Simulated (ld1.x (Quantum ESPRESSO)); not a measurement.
# Pseudopotential generation for V: TM, PW91

Aim: build the potential from the settings below, then test how well it stands in for the atom: other configurations, scattering, ghost states and the plane-wave cutoff that it needs.

The numbers are computed with ld1.x (Quantum ESPRESSO) 7.5 (PW91, scalar-relativistic, spin-unpolarised reference atom).

## 1. The design

The settings as typed:

| Quantity | Value |
| --- | --- |
| element | vanadium (V, Z = 23) |
| type | norm-conserving Troullier–Martins (Kleinman–Bylander form) |
| frozen core | [Ar] |
| valence charge | 5 |
| reference configuration | 3d3 4s2 4p0 |
| partial waves | 4s (bound): rc 2.30 bohr; 4p (bound, empty): rc 1.20 bohr; 3d (bound): rc 1.90 bohr |
| local potential | all-electron potential smoothed inside 2.20 bohr (lloc = -1) |
| core correction | Bessel-smoothed model core, default radius (core density twice the valence density) |

## 2. Generating the potential

V.in reads:

```
 &input
   title='V', zed=23., rel=1, dft='PW91', iswitch=3,
   config='[Ar] 3d3 4s2 4p0',
   nld=3, rlderiv=2.50, eminld=-2.0, emaxld=5.0, deld=0.02
 /
 &inputp
   pseudotype=2, tm=.true., lloc=-1, rcloc=2.20,
   nlcc=.true., new_core_ps=.true.,
   file_pseudopw='V.UPF', file_wfcaegen='ae.wfc', file_wfcncgen='nc.wfc', file_beta='beta', file_chi='chi'
 /
3
4S  1  0   2.00   0.00  2.30  2.30  0.0
4P  2  1   0.00   0.00  1.20  1.20  0.0
3D  3  2   3.00   0.00  1.90  1.90  0.0
 &test
   configts(1)='3d3 4s2 4p0'
 /
```

Run with:

```console
ld1.x < V.in > V.out
```

What the program wrote to V.out (without the banner and most projector matrices):

```text
     Program LD1 v.7.5
     --------------------------- All-electron run ----------------------------

     V
     scalar relativistic calculation

     atomic number is 23.00
     dft =PW91   lsd =0 sic =0 latt =0  beta=0.20 tr2=1.0E-14
     Exchange-correlation= PW91
                           (   1   4   2   2   0   0   0)
     mesh =1181 r(mesh) = 100.93793 a.u. xmin = -7.00 dx = 0.01250
     1 Ry =  13.60569312 eV, c = 137.03599908

     n l     nl                  e(Ry)          e(Ha)          e(eV)
     1 0     1S 1( 2.00)      -394.4017      -197.2008     -5366.1082
     2 0     2S 1( 2.00)       -44.3045       -22.1522      -602.7929
     2 1     2P 1( 6.00)       -37.0041       -18.5021      -503.4669
     3 0     3S 1( 2.00)        -5.1625        -2.5812       -70.2389
     3 1     3P 1( 6.00)        -3.2401        -1.6201       -44.0838
     3 2     3D 1( 3.00)        -0.3844        -0.1922        -5.2302
     4 0     4S 1( 2.00)        -0.3489        -0.1744        -4.7470
     4 1     4P 1( 0.00)        -0.1091        -0.0546        -1.4845

     final scf error:  7.2E-15 reached in  39 iterations

     Etot =   -1898.572726 Ry,    -949.286363 Ha,  -25831.397879 eV

     Ekin =    1916.112833 Ry,     958.056417 Ha,   26070.043195 eV
     Encl =   -4518.221644 Ry,   -2259.110822 Ha,  -61473.537149 eV
     Eh   =     794.337515 Ry,     397.168757 Ha,   10807.512459 eV
     Exc  =     -90.801429 Ry,     -45.400715 Ha,   -1235.416384 eV

     normalization and overlap integrals

     s(1S/1S) =  1.000000  <r> =   0.0664  <r2> =    0.0059  r(max) =   0.0435
     s(2S/2S) =  1.000000  <r> =   0.3083  <r2> =    0.1123  r(max) =   0.2565
     s(2P/2P) =  1.000000  <r> =   0.2740  <r2> =    0.0926  r(max) =   0.2074
     s(3S/3S) =  1.000000  <r> =   0.9484  <r2> =    1.0381  r(max) =   0.8204
     s(3P/3P) =  1.000000  <r> =   1.0164  <r2> =    1.2186  r(max) =   0.8411
     s(3D/3D) =  1.000000  <r> =   1.4473  <r2> =    2.8463  r(max) =   0.8954
     s(4S/4S) =  1.000000  <r> =   3.3440  <r2> =   12.9553  r(max) =   2.7580
     s(4P/4P) =  1.000000  <r> =   4.7478  <r2> =   26.7265  r(max) =   3.6310

     ------------------------ End of All-electron run ------------------------

     --------------------- Generating NC pseudopotential ---------------------

      Generating local potential from pseudized AE potential:
      Matching radius rcloc =   2.2000

      Local pseudo, rcloc= 2.202 Estimated cut-off energy=     5.02 Ry

      Computing core charge for nlcc:

       r > 1.49 : true rho core
      Core charge pseudized with two Bessel functions
      Integrated core pseudo-charge :   8.83

      Wfc   4S  rcut= 2.315  Using Troullier-Martins method

      Wfc   4P  rcut= 1.209  Using Troullier-Martins method

      Wfc   3D  rcut= 1.896  Using Troullier-Martins method

     ------------------- End of pseudopotential generation -------------------

     [... the all-electron block is printed once more ...]


     Computing logarithmic derivative in   2.51124

       Warning: n=2, l=1 expected 0 nodes, found 1
       Setting wfc to zero for this iteration
       (This warning will only be printed once per wavefunction)

     Computing logarithmic derivative in   2.51124
     Computing the partial wave expansion
     R is outside the sphere for l=    0 j= 0.00
     R is outside the sphere for l=    1 j= 0.00
     R is outside the sphere for l=    2 j= 0.00

     ---------------------- Testing the pseudopotential ----------------------

     V
     scalar relativistic calculation

     atomic number is 23.00   valence charge is  5.00
     dft =PW91   lsd =0 sic =0 latt =0  beta=0.20 tr2=1.0E-14
     mesh =1181 r(mesh) = 100.93793 xmin = -7.00 dx = 0.01250

     n l     nl             e AE (Ry)        e PS (Ry)    De AE-PS (Ry)
     3 2     3D   1( 3.00)       -0.38441       -0.38441        0.00000
     1 0     4S   1( 2.00)       -0.34890       -0.34890        0.00000
     2 1     4P   1( 0.00)       -0.10911       -0.10911        0.00000

     eps = 1.6E-15  iter =  6

     Etot =   -1898.572726 Ry,    -949.286363 Ha,  -25831.397879 eV
     Etotps =   -25.626472 Ry,     -12.813236 Ha,    -348.665917 eV

     Ekin =      21.267871 Ry,      10.633935 Ha,     289.364124 eV
     Encl =     -27.869986 Ry,     -13.934993 Ha,    -379.190481 eV
     Ehrt =      10.751174 Ry,       5.375587 Ha,     146.277169 eV
     Ecxc =     -18.619009 Ry,      -9.309504 Ha,    -253.324521 eV
     (Ecc =     -13.430868 Ry,      -6.715434 Ha,    -182.736274 eV)
     Epseu=     -11.156521 Ry,      -5.578261 Ha,    -151.792208 eV

     ---------------------- End of pseudopotential test ----------------------
```

Wall time 1.6 s (1 thread, shared host). This counts the later configuration tests of the new file too.

All-electron and pseudo partial waves u(r) = r·R(r), from the program's wave files:

| r (bohr) | 4p AE | 4p PS |
| --- | --- | --- |
| 0.115 | 0.0934 | -0.2027 |
| 0.230 | 0.0836 | -0.2987 |
| 0.345 | -0.0044 | -0.1070 |
| 0.460 | -0.0942 | -0.0162 |
| 0.575 | -0.1545 | -0.0025 |
| 0.690 | -0.1803 | -0.0011 |
| 0.805 | -0.1766 | -0.0027 |
| 0.920 | -0.1515 | -0.0180 |
| 1.035 | -0.1126 | -0.0707 |
| 1.150 | -0.0658 | -0.0654 |
| 1.265 | -0.0154 | -0.0154 |
| 1.380 | 0.0357 | 0.0357 |
| 1.495 | 0.0857 | 0.0857 |
| 1.610 | 0.1333 | 0.1333 |
| 1.725 | 0.1780 | 0.1780 |
| 1.840 | 0.2193 | 0.2193 |
| 1.955 | 0.2572 | 0.2572 |
| 2.070 | 0.2916 | 0.2916 |
| 2.185 | 0.3226 | 0.3226 |
| 2.300 | 0.3504 | 0.3504 |
| 2.415 | 0.3751 | 0.3751 |
| 2.530 | 0.3968 | 0.3968 |
| 2.645 | 0.4156 | 0.4156 |
| 2.760 | 0.4318 | 0.4318 |
| 2.875 | 0.4455 | 0.4455 |
| 2.990 | 0.4567 | 0.4567 |

(Continued in part 2 of 2.)
